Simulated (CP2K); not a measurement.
# C2H8O2Si (SMILES CO[SiH](C)O): PM6

Aim: the vertical singlet–triplet gap of C2H8O2Si at PM6, from 2 runs. 

The calculation is run with CP2K 2026.2.

4 further runs of the same task are left out: 1 that didn't finish, 3 set aside as unsound or not needed.

## (1) The structure to begin with

C2H8O2Si has 13 atoms, charge 0, and is taken as a singlet. As SMILES, `CO[SiH](C)O`. Geometry: a rough force-field guess. This is one conformer, not always the lowest.

Bond lengths: C1–O2 1.413 Å, O2–Si3 1.669 Å, Si3–C4 1.836 Å, Si3–O5 1.624 Å, C1–H6 1.158 Å, C1–H7 1.063 Å, C1–H8 1.141 Å, Si3–H9 1.543 Å, C4–H10 1.027 Å, C4–H11 1.158 Å, C4–H12 1.103 Å, O5–H13 1.007 Å. Some angles: C1–O2–Si3 118.4°, O2–Si3–C4 110.5°, O2–Si3–O5 108.1°, C4–Si3–O5 115.7°, O2–C1–H6 109.1°, O2–C1–H7 116.0°, O2–C1–H8 108.7°, O2–Si3–H9 106.3°, C4–Si3–H9 108.2°, O5–Si3–H9 107.5°.

## (2) Energy and gradient at PM6

gas.inp reads:

```
&GLOBAL
   PROJECT_NAME gas
   RUN_TYPE ENERGY_FORCE
   PRINT_LEVEL MEDIUM
&END

&FORCE_EVAL
   METHOD Quickstep
   &DFT
      CHARGE 0
      MULTIPLICITY 1
      &QS
         METHOD PM6
         EPS_DEFAULT 1.0E-10
         &SE
            &COULOMB
               CUTOFF [angstrom] 50
               RC_RANGE [angstrom] 0
            &END
            &EXCHANGE
               CUTOFF [angstrom] 50
               RC_RANGE [angstrom] 0
            &END
         &END
      &END
      &POISSON
         PERIODIC NONE
         POISSON_SOLVER ANALYTIC
      &END
      &SCF
         SCF_GUESS ATOMIC
         EPS_SCF 1.0E-06
         MAX_SCF 50
         &OT ON
            MINIMIZER DIIS
            PRECONDITIONER FULL_ALL
         &END
         &OUTER_SCF
            EPS_SCF 1.0E-06
            MAX_SCF 5
         &END
      &END
      # extra output
      &PRINT
         &MOMENTS
            PERIODIC F
            REFERENCE COM
            MAX_MOMENT 1
         &END
         &MO_CUBES
            NLUMO 1
            NHOMO -1
            WRITE_CUBE F
         &END
         &HIRSHFELD OFF
         &END
      &END
   &END
   &SUBSYS
      # box in angstrom
      &CELL
         ABC [angstrom] 12.1 13.3 11.2
         PERIODIC NONE
      &END
      &COORD
         C      1.105200     1.837100     0.221700
         O      0.558900     0.772500    -0.529600
         Si    -0.298900    -0.410600     0.277400
         C     -0.277200    -1.982300    -0.670800
         O     -1.770100     0.181400     0.626300
         H      0.241800     2.456400     0.683300
         H      1.814300     1.566000     0.966100
         H      1.602900     2.573100    -0.494100
         H      0.437000    -0.642600     1.613500
         H      0.652700    -2.376200    -0.858400
         H     -0.902500    -2.762800    -0.088000
         H     -0.846500    -1.840000    -1.605200
         H     -2.297100     0.593100    -0.127200
      &END
      &TOPOLOGY
         &CENTER_COORDINATES
         &END
      &END
   &END
   # extra output
   &PRINT
      &FORCES ON
      &END
   &END
&END
```

The run is started by

```console
OMP_NUM_THREADS=1 cp2k.psmp -i gas.inp > gas.out 2>&1
```

Standard output, shortened:

```text
CP2K| version string:                                       CP2K version 2026.2
[...]
 GLOBAL| Method name                                                        CP2K
[...]
 GLOBAL| Run type                                                   ENERGY_FORCE
[...]
                             - Atoms:                                         13
[...]
                             - Spherical basis functions:                     33
[...]
 Number of electrons:                                                         32
[...]
     1 OT DIIS     0.15E+00    0.0     0.29868234       -30.2210408477 -3.02E+01
[...]
     6 OT DIIS     0.15E+00    0.0     0.00000061       -37.1880680000 -5.65E-10
  *** SCF run converged in     6 steps ***
  Core-core repulsion energy [eV]:                           2329.83740467074676
  Core Hamiltonian energy [eV]:                             -1673.96621578014765
  Two-electron integral energy [eV]:                        -3335.61996424440622
  Electronic energy [eV]:                                   -3341.77619790235076
  Total energy [eV]:                                        -1011.93879323160434
  Atomic reference energy [eV]:                              1005.82304075889647
  Heat of formation [kcal/mol]:                              -141.03261359892159
[...]
 SE_DIPOLE| Moment [Debye]          0.56390033      -1.23757440       0.51564270
 SE_DIPOLE| Derivative [a.u.]       0.00000000       0.00000000       0.00000000
 *** WARNING in qs_scf_post_se.F:140 :: Printing of MO cube files not ***
 *** implemented for Semi-Empirical method.                           ***
 ENERGY| Total FORCE_EVAL ( QS ) energy [hartree]            -37.188068000033113
 FORCES| Atomic forces [hartree/bohr]
 FORCES|   Atom     x               y               z               |f|
 FORCES|      1 -1.78797031E-02  5.45863896E-02 -1.08148291E-02   5.84492793E-02
 FORCES|      2  6.33933904E-03 -2.52815105E-03  3.46740753E-03   7.65517356E-03
 FORCES|      3  4.32847017E-02 -2.48277743E-02  3.39673012E-02   6.03635762E-02
 FORCES|      4 -5.68162948E-02  2.44512260E-03  1.21671717E-02   5.81559116E-02
 FORCES|      5 -2.19448862E-02  1.13954679E-02 -2.43214415E-02   3.46838180E-02
 FORCES|      6  1.69033809E-02 -1.48122141E-02 -6.98345582E-03   2.35349661E-02
 FORCES|      7  8.03895838E-03 -1.09455834E-02  8.37606592E-03   1.59558494E-02
 FORCES|      8 -7.35538658E-03 -1.80425495E-02  5.18687935E-03   2.01628129E-02
 FORCES|      9 -2.07245279E-02  7.45263321E-03 -2.52449827E-02   3.35015963E-02
 FORCES|     10  3.29760518E-02 -1.16071491E-02 -6.60303884E-03   3.55773246E-02
 FORCES|     11  1.36097128E-02  1.42918105E-02 -8.02106071E-03   2.13029938E-02
 FORCES|     12  3.29079308E-03 -2.30910530E-03 -4.30533346E-03   5.89043144E-03
 FORCES|     13  2.77860948E-04 -5.09889704E-03  2.31293165E-02   2.36863091E-02
[...]
```

Run time: 2 s. Hardware: 1 thread of Intel Xeon Platinum 8488C (Sapphire Rapids), shared host; peak memory 0.18 GiB.

## (3) The triplet, same level

qs.inp reads:

```
&GLOBAL
 PROJECT_NAME qs
 RUN_TYPE ENERGY_FORCE
 PRINT_LEVEL MEDIUM
&END GLOBAL
&FORCE_EVAL
 METHOD QUICKSTEP
 &DFT
  MULTIPLICITY 3
  UKS T
  &QS
   METHOD PM6
   EPS_DEFAULT 1.0E-10
   &SE
    &COULOMB
     CUTOFF [angstrom] 50
     RC_RANGE [angstrom] 0
    &END COULOMB
    &EXCHANGE
     CUTOFF [angstrom] 50
     RC_RANGE [angstrom] 0
    &END EXCHANGE
   &END SE
  &END QS
  &POISSON
   PERIODIC NONE
   POISSON_SOLVER ANALYTIC
  &END POISSON
  &SCF
   SCF_GUESS ATOMIC
   EPS_SCF 1.0E-06
   MAX_SCF 50
   &OT
    MINIMIZER DIIS
    PRECONDITIONER FULL_SINGLE_INVERSE
   &END OT
   &OUTER_SCF
    EPS_SCF 1.0E-06
    MAX_SCF 10
   &END OUTER_SCF
  &END SCF
  &PRINT
   &MOMENTS
    PERIODIC F
    REFERENCE COM
    MAX_MOMENT 1
   &END MOMENTS
   &MO_CUBES
    NLUMO 3
    NHOMO -1
    WRITE_CUBE F
   &END MO_CUBES
   &HIRSHFELD OFF
   &END HIRSHFELD
  &END PRINT
 &END DFT
 &SUBSYS
  &CELL
   ABC 12.1 13.3 11.2
   PERIODIC NONE
  &END CELL
  &COORD
   C      1.105200     1.837100     0.221700
   O      0.558900     0.772500    -0.529600
   Si    -0.298900    -0.410600     0.277400
   C     -0.277200    -1.982300    -0.670800
   O     -1.770100     0.181400     0.626300
   H      0.241800     2.456400     0.683300
   H      1.814300     1.566000     0.966100
   H      1.602900     2.573100    -0.494100
   H      0.437000    -0.642600     1.613500
   H      0.652700    -2.376200    -0.858400
   H     -0.902500    -2.762800    -0.088000
   H     -0.846500    -1.840000    -1.605200
   H     -2.297100     0.593100    -0.127200
  &END COORD
  &TOPOLOGY
   &CENTER_COORDINATES
   &END CENTER_COORDINATES
  &END TOPOLOGY
 &END SUBSYS
 &PRINT
  &FORCES ON
  &END FORCES
 &END PRINT
&END FORCE_EVAL
```

The run is started by

```console
OMP_NUM_THREADS=1 cp2k.psmp qs.inp > qs.out
```

Standard output, shortened:

```text
CP2K| version string:                                       CP2K version 2026.2
[...]
 GLOBAL| Method name                                                        CP2K
[...]
 GLOBAL| Run type                                                   ENERGY_FORCE
[...]
                             - Atoms:                                         13
[...]
                             - Spherical basis functions:                     33
[...]
 Number of electrons:                                                         17
[...]
     1 OT DIIS     0.80E-01    0.0     0.13385685       -30.2686151231 -3.03E+01
[...]
    44 OT DIIS     0.80E-01    0.0     0.00000096       -37.0210456619 -1.07E-09
  *** SCF run converged in    44 steps ***
  Core-core repulsion energy [eV]:                           2329.83740467074676
  Core Hamiltonian energy [eV]:                             -1657.94715385003542
  Two-electron integral energy [eV]:                        -3358.56827019801858
  Electronic energy [eV]:                                   -3337.23128894904494
  Total energy [eV]:                                        -1007.39388427829829
  Atomic reference energy [eV]:                              1005.82304075889647
  Heat of formation [kcal/mol]:                               -36.22451498565466
[...]
 SE_DIPOLE| Moment [Debye]          0.72335824      -1.13335170       1.06226063
 SE_DIPOLE| Derivative [a.u.]       0.00000000       0.00000000       0.00000000
 *** WARNING in qs_scf_post_se.F:140 :: Printing of MO cube files not ***
 *** implemented for Semi-Empirical method.                           ***
 ENERGY| Total FORCE_EVAL ( QS ) energy [hartree]            -37.021045662523044
[...]
```

Wall time 3.6 s (1 thread of Intel Xeon Platinum 8488C (Sapphire Rapids), shared host); peak memory 0.19 GiB.

## (4) Summary of results

Level: PM6.

| quantity | value |
| --- | --- |
| singlet: total energy | -37.18807 Eh |
| singlet: dipole moment | 1.45 D |
| singlet: heat of formation at this unrelaxed shape | -141.0 kcal/mol |
| singlet: largest force on an atom | 3.104 eV/Å |
| triplet: total energy | -37.02105 Eh |
| triplet: dipole moment | 1.71 D |
| triplet: heat of formation at this unrelaxed shape | -36.2 kcal/mol |
| triplet: largest force on an atom | 5.212 eV/Å |
| vertical energy of the triplet above the singlet | 4.545 eV |

**Reading.** At this shape the triplet lies 4.54 eV (439 kJ/mol) above the singlet. The largest force (singlet) is 3.10 eV/Å: the shape isn't a stationary point for this species at this level.
